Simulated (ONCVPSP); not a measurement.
# Pseudopotential generation for fluorine: ONCV, LDA (Perdew-Wang 92)

Aim: build the potential from the settings below, then test how well it stands in for the atom: other configurations, scattering, ghost states and the plane-wave cutoff that it needs.

The numbers are computed with ONCVPSP 4.0.1.1 (patched build) (LDA (Perdew-Wang 92), scalar-relativistic, spin-unpolarised reference atom).

### 1 Starting point

The settings as typed:

```
element                 : fluorine (F, Z = 9)
type                    : optimised norm-conserving Vanderbilt (ONCV)
frozen core             : [He]
valence charge          : 7
reference configuration : 2s2 2p5
partial waves           : 2s: rc 0.55 bohr, ncon 4, nbas 8, qcut 10.3 1/bohr, 1 projector; 2p: rc 1.45 bohr, ncon 3, nbas 7, qcut 10 1/bohr, 3 projectors, debl 3.7 Ha; d scattering state at 0.08 Ha: rc 1.45 bohr, ncon 4, nbas 9, qcut 6.5 1/bohr, 2 projectors, debl 2.7 Ha
local potential         : polynomial inside 0.55 bohr (lpopt 5, dvloc0 4 Ha)
core correction         : Teter function, fcfact 4.5, rcfact 1.05
```

The nodes and maxima of the atom's own shells, from an earlier all-electron run, set the scale for the radii.

All-electron outer shells of the reference configuration (LDA (PZ), scalar-relativistic, ld1.x):

| shell | level (eV) | outermost node (bohr) | outermost maximum (bohr) |
| --- | --- | --- | --- |
| 1s | -658.96 | – | 0.12 |
| 2s | -29.65 | 0.24 | 0.77 |
| 2p | -11.29 | – | 0.71 |

### 2 Generation

F.dat

```
# ATOM AND REFERENCE CONFIGURATION
# atsym  z   nc   nv     iexc    psfile
  F 9.00    1    2  -001012      upf
#
#   n    l    f
    1    0    2.00
    2    0    2.00
    2    1    5.00
#
# PSEUDOPOTENTIAL AND OPTIMIZATION
# lmax
    2
#
#   l,   rc,      ep,       ncon, nbas, qcut
    0    0.55    0.00    4    8   10.30
    1    1.45    0.00    3    7   10.00
    2    1.45    0.08    4    9    6.50
#
# LOCAL POTENTIAL
# lloc, lpopt,  rc(5),   dvloc0
    4    5    0.55    4.00
#
# VANDERBILT-KLEINMAN-BYLANDER PROJECTORs
# l, nproj, debl
    0    1    2.40
    1    3    3.70
    2    2    2.70
#
# MODEL CORE CHARGE
# icmod, fcfact, rcfact
    3    4.50    1.05
#
# LOG DERIVATIVE ANALYSIS
# epsh1, epsh2, depsh
   -3.00    5.00    0.02
#
# OUTPUT GRID
# rlmax, drl
    6.00    0.01
#
# TEST CONFIGURATIONS
# ncnf
    4
# nvcnf
#   n    l    f
    2
    2    0    2.00
    2    1    4.00
#
    2
    2    0    2.00
    2    1    3.00
#
    2
    2    0    2.00
    2    1    2.00
#
    2
    2    0    1.00
    2    1    6.00
#
```

On the command line:

```sh
$ oncvpsp.x < F.dat > F.out
```

What the program wrote to F.out (without the consistency checks and plot data):

```text
ONCVPSP  (Optimized Norm-Conservinng Vanderbilt PSeudopotential)
scalar-relativistic version 4.0.1.1, modified

#   n    l    f        energy (Ha)
    1    0    2.00    -2.4215805E+01
    2    0    2.00    -1.0895829E+00
    2    1    5.00    -4.1509348E-01

Reference configufation results
  iterations    19
  all-electron total energy (Ha)   -9.91888721D+01

Begin loop to  construct optimized pseudo wave functions
and semi-local pseudopoentials for all angular momenta

Calculating optimized projector #   1

 for l=   0

    Fraction of norm inside rc  0.129060
    Optimizing pswf for qcut=  10.33 a_B^-1,  ecut=  53.38 Ha
    Residual kinetic energy error=  1.68D-03 Ha

    Energy error per electron        Cutoff
         Ha          eV             Ha
         0.01000     0.27211       37.13
         0.00100     0.02721       98.26
         0.00010     0.00272      540.62
         0.00001     0.00027      715.23

   Wellstate for l =  1  n =  5
     eigenvalue =   3.2849
     asymptotic potential =   3.7849
     half-point radius =  3.6732

   Wellstate for l =  1  n =  6
     eigenvalue =   6.9849
     asymptotic potential =   7.4849
     half-point radius =  3.1245

Calculating optimized projector #   1

 for l=   1

    Fraction of norm inside rc  0.766980
    Optimizing pswf for qcut=  10.00 a_B^-1,  ecut=  50.03 Ha
    Residual kinetic energy error=  3.28D-07 Ha

    Energy error per electron        Cutoff
         Ha          eV             Ha
         0.01000     0.27211       26.44
         0.00100     0.02721       33.53
         0.00010     0.00272       39.29
         0.00001     0.00027       43.82

Calculating optimized projector #   2

 for l=   1

    Fraction of norm inside rc  0.097311
    Optimizing pswf for qcut=  10.00 a_B^-1,  ecut=  50.03 Ha
    Residual kinetic energy error=  2.45D-06 Ha

    Energy error per electron        Cutoff
         Ha          eV             Ha
         0.01000     0.27211       27.52
         0.00100     0.02721       35.78
         0.00010     0.00272       42.06
         0.00001     0.00027       46.97

Calculating optimized projector #   3

 for l=   1

    Fraction of norm inside rc  0.090861
    Optimizing pswf for qcut=  10.00 a_B^-1,  ecut=  50.03 Ha
    Residual kinetic energy error=  3.63D-05 Ha

    Energy error per electron        Cutoff
         Ha          eV             Ha
         0.01000     0.27211       33.29
         0.00100     0.02721       41.47
         0.00010     0.00272       47.45
         0.00001     0.00027       65.14

   Wellstate for l =  2  n =  3
     eigenvalue =   0.0800
     asymptotic potential =   0.5800
     half-point radius = 26.2384

   Wellstate for l =  2  n =  4
     eigenvalue =   2.7800
     asymptotic potential =   3.2800
     half-point radius =  2.8381

Calculating optimized projector #   1

 for l=   2

    Fraction of norm inside rc  0.000053
    Optimizing pswf for qcut=   6.49 a_B^-1,  ecut=  21.03 Ha
    Residual kinetic energy error=  1.65D-08 Ha

    Energy error per electron        Cutoff
         Ha          eV             Ha
         0.01000     0.27211        0.08
         0.00100     0.02721        0.31
         0.00010     0.00272        0.85
         0.00001     0.00027        3.51

Calculating optimized projector #   2

 for l=   2

    Fraction of norm inside rc  0.236197
    Optimizing pswf for qcut=   6.49 a_B^-1,  ecut=  21.03 Ha
    Residual kinetic energy error=  1.05D-03 Ha

    Energy error per electron        Cutoff
         Ha          eV             Ha
         0.01000     0.27211       14.67
         0.00100     0.02721       21.28
         0.00010     0.00272       38.93
         0.00001     0.00027      105.05

Construct Vanderbilt / Kleinmman-Bylander projectors

B matrix Hermiticity error, ll=   1
   1   2    1.3103E-04
   1   3   -1.0234E-04
   2   3    1.4040E-04

  Orthonormal projector coefficients -4.1214E+00 -2.1441E+00 -7.3004E-01

B matrix Hermiticity error, ll=   2
   1   2    1.1669E-06

  Orthonormal projector coefficients -1.0309E+01 -3.1359E+00

Model core correction analysis
  based on d2Exc/dn_idn_j

d2excae - all-electron derivatives

   -5.259464D-02   -4.621382D-02
   -4.621484D-02   -4.506321D-02

d2excps - pseudofunction derivatives with no core correction

   -5.309953D-02   -4.945889D-02
   -4.945950D-02   -4.695494D-02

rms 2nd derivative error    2.494589E-03

rmatch, rhocmatch    0.3396   15.4471

Teter function model core charge with specified parameters

d2excps - pseudofunction derivatives with core correction

   -5.244483D-02   -4.893804D-02
   -4.893863D-02   -4.650372D-02

rms 2nd derivative error    2.057785E-03

Pseudoatom total energy  -23.717522

Diagnostic tests using Vanderbilt-Kleinman-Bylander pseudopotentials
  1 or more projectors used as specified by nproj input data

   l    rcore       rmatch      e in        delta e   norm test  slope test

   0   0.5513508   0.5680910  -1.0895829   0.0000079   1.0000208   0.9999970

   1   1.4531180   1.4972378  -0.4150935  -0.0000095   1.0000437   1.0000421
   1   1.4531180   1.4972378   3.2849065  -0.0000049   1.0001403   1.0001403
   1   1.4531180   1.4972378   6.9849065  -0.0000191   1.0003736   1.0003736

   2   1.4531180   1.4972378   0.0800000   0.0000063   1.0000366   1.0000366
   2   1.4531180   1.4972378   2.7800000   0.0000218   1.0001716   1.0001716

 Testing for bound ghosts
   n   l    E NL Schr. Eq   E Basis Diag.   E Cutoff

   1   0       -1.089575       -0.661971    610.27

   2   1       -0.415103       -0.412802    143.19

 Testing for highly-localized positive-energy ghosts
       l    <radius>/rc     E Basis Diag.   E Cutoff

Test configuration 0

   n   l     f        eae           eps        diff
   1   0  2.0000  -24.21580463
   2   0  2.0000   -1.08958287   -1.08957496    7.91D-06
   2   1  5.0000   -0.41509348   -0.41510302   -9.54D-06

    Total energies and differences
      AE_ref= -9.91888721D+01  AE_tst= -9.91888721D+01  dif=  0.00D+00
      PS_ref= -2.37175224D+01  PS_tst= -2.37175224D+01  dif= -1.42D-14
      PSP excitation error=  1.42D-14

Test configuration 1

   n   l     f        eae           eps        diff
   1   0  2.0000  -24.97733168
   2   0  2.0000   -1.73003278   -1.73004490   -1.21D-05
   2   1  4.0000   -1.04586209   -1.04174160    4.12D-03

    Total energies and differences
      AE_ref= -9.91888721D+01  AE_tst= -9.84701333D+01  dif=  7.19D-01
      PS_ref= -2.37175224D+01  PS_tst= -2.30002454D+01  dif=  7.17D-01
      PSP excitation error=  1.46D-03

Test configuration 2

   n   l     f        eae           eps        diff
   1   0  2.0000  -25.93603064
   2   0  2.0000   -2.48476370   -2.48052518    4.24D-03
   2   1  3.0000   -1.80514109   -1.78741172    1.77D-02

    Total energies and differences
      AE_ref= -9.91888721D+01  AE_tst= -9.70546157D+01  dif=  2.13D+00
      PS_ref= -2.37175224D+01  PS_tst= -2.15945448D+01  dif=  2.12D+00
      PSP excitation error=  1.13D-02

Test configuration 3

   n   l     f        eae           eps        diff
   1   0  2.0000  -27.07676834
   2   0  2.0000   -3.33555757   -3.31891350    1.66D-02
   2   1  2.0000   -2.67718527   -2.63017086    4.70D-02

    Total energies and differences
      AE_ref= -9.91888721D+01  AE_tst= -9.48224572D+01  dif=  4.37D+00
      PS_ref= -2.37175224D+01  PS_tst= -1.93930985D+01  dif=  4.32D+00
      PSP excitation error=  4.20D-02

Test configuration 4

   n   l     f        eae           eps        diff
   1   0  2.0000  -24.23519397
   2   0  1.0000   -1.10735892   -1.10744339   -8.45D-05
   2   1  6.0000   -0.43007499   -0.43205154   -1.98D-03

    Total energies and differences
      AE_ref= -9.91888721D+01  AE_tst= -9.85129859D+01  dif=  6.76D-01
      PS_ref= -2.37175224D+01  PS_tst= -2.30425813D+01  dif=  6.75D-01
      PSP excitation error=  9.45D-04
```

Wall time 4.7 s (1 thread of Neoverse-N1, shared host).

Partial waves on a coarse radial grid (AE all-electron, PS pseudo):

```tsv
r (bohr)	2p AE	2p PS
0.072	0.0812	0.0288
0.145	0.2441	0.1125
0.217	0.4148	0.2373
0.290	0.5681	0.3898
0.362	0.6897	0.5469
0.435	0.7817	0.6949
0.507	0.8440	0.8159
0.580	0.8826	0.9044
0.652	0.9009	0.9557
0.725	0.9037	0.9740
0.798	0.8944	0.9648
0.870	0.8764	0.9368
0.942	0.8521	0.8977
1.015	0.8230	0.8532
1.088	0.7910	0.8084
1.160	0.7576	0.7662
1.232	0.7234	0.7267
1.305	0.6885	0.6894
1.378	0.6538	0.6539
1.450	0.6203	0.6203
1.522	0.5876	0.5875
1.595	0.5554	0.5554
1.668	0.5245	0.5245
1.740	0.4952	0.4952
1.812	0.4672	0.4672
1.885	0.4401	0.4401
```

Densities times 4π (e/bohr³); a dash where the program caps the true core:

```tsv
r (bohr)	pseudo valence	true core	model core
0.072	2.866	–	61.07
0.217	9.009	–	20.58
0.362	15.86	10.7	1.704
0.507	18.16	1.004	0.003714
0.652	15.33	0.09879	0.0004912
0.798	10.57	0.009821	5.984e-05
0.942	6.66	0.001039	5.869e-06
1.088	4.068	0.0001089	0
1.232	2.534	1.204e-05	0
1.378	1.599	1.281e-06	0
1.522	1.028	1.63e-07	0
1.668	0.6615	0	0
1.812	0.4321	0	0
```

### 3 Transferability, from the output's test configurations

Excitation and ionisation energies from 2s2 2p5, with the error of the potential.

| valence configuration | charge | ΔE all-electron (eV) | error AE − PS (meV) |
| --- | --- | --- | --- |
| 2s2 2p4 | +1 | 19.558 | +40 |
| 2s2 2p3 | +2 | 58.077 | +307 |
| 2s2 2p2 | +3 | 118.816 | +1143 |
| 2s1 2p6 | 0 | 18.392 | +26 |

### 4 Does it scatter like the atom?

Taken from the files of the generation run. The phase is arctan(r·R′/R) of the radial function R, unwrapped, with energies in Ha. A pole is an energy at which the radial function vanishes at the test radius. The pseudo phase is shifted by a multiple of π to meet the all-electron one at the reference energy. Levels narrower than the energy grid can be missing from the poles. The last column is the largest difference on the grid between −0.5 and +0.5 Ha.

```tsv
channel	radius (bohr)	reference (Ha)	poles AE	poles PS	window around the reference with phases within 0.05 rad (Ha)	largest difference near zero (rad)
s	0.56	-1.09	none	none	the whole range	0.004
p	1.47	-0.42	0.27	0.27	the whole range	0.000
d	1.47	0.08	none	none	the whole range	0.000
```

Phases (rad) along the scan:

```tsv
E (Ha)	s AE	s PS	p AE	p PS
-2.98	0.165	0.159	1.152	1.152
-2.54	0.091	0.087	1.089	1.089
-2.10	0.014	0.012	0.988	0.988
-1.66	-0.065	-0.066	0.804	0.804
-1.22	-0.145	-0.145	0.381	0.381
-0.78	-0.224	-0.225	-0.523	-0.523
-0.34	-0.303	-0.304	-1.205	-1.205
0.10	-0.379	-0.382	-1.500	-1.500
0.54	-0.453	-0.458	-1.669	-1.669
0.98	-0.523	-0.531	-1.808	-1.808
1.42	-0.590	-0.601	-1.962	-1.962
1.86	-0.653	-0.667	-2.185	-2.185
2.30	-0.711	-0.729	-2.581	-2.581
2.74	-0.766	-0.788	-3.236	-3.236
3.18	-0.817	-0.843	-3.829	-3.829
3.62	-0.864	-0.894	-4.154	-4.154
4.06	-0.908	-0.942	-4.330	-4.330
4.50	-0.948	-0.986	-4.436	-4.436
4.94	-0.986	-1.027	-4.508	-4.508
```

### 5 Convergence and ghost test

Read off the output, the cutoffs (Ha) at which the residual kinetic energy of the hardest occupied pseudo-wave falls to 1 and 0.1 mHa per electron: 98 Ha and 541 Ha.

The program's own ghost test: no bound ghost flagged; no localised positive-energy state flagged.

Cutoff (Ha) at which the first wave of each channel reaches a given error (Ha per electron):

```tsv
error	s	p	d
1.0e-02	37.1	26.4	0.1
3.2e-03	46.7	30.3	0.2
1.0e-03	98.3	33.5	0.3
3.2e-04	438.6	36.6	0.5
1.0e-04	540.6	39.3	0.9
3.2e-05	591.3	41.8	1.7
1.0e-05	715.2	43.8	3.5
```

### 6 Results

| quantity | value |
| --- | --- |
| cutoffs for 1 and 0.1 mHa per electron, occupied waves | 98 Ha and 541 Ha |
| bound ghosts | none found |
| GHOST(+) flags | none at low energy |
| largest test error (AE − PS) | +1143 meV, for 2s2 2p2 |
| largest phase difference near zero energy, channels read | 0.004 rad |
| rms error of d²Exc/dn², without and with the model core | 2.49 and 2.06 mHa |

By total energies transferability is poor: the largest error is 1143 meV on 118.8 eV, for 2s2 2p2. That test lies far up in energy; among those under 40 eV, nearer to bonding, the largest error is 40 meV. By its cutoff, 98 Ha for the looser tolerance, it is very hard. The tighter tolerance needs 541 Ha, and converged work needs a cutoff nearer that. At the looser tolerance the 2s wave is the slowest; 2p needs 34 Ha. No bound ghost shows below the valence levels. Near zero energy the phases of the channels with partial waves agree within 0.004 rad. All of this concerns the isolated atom, not yet a solid.
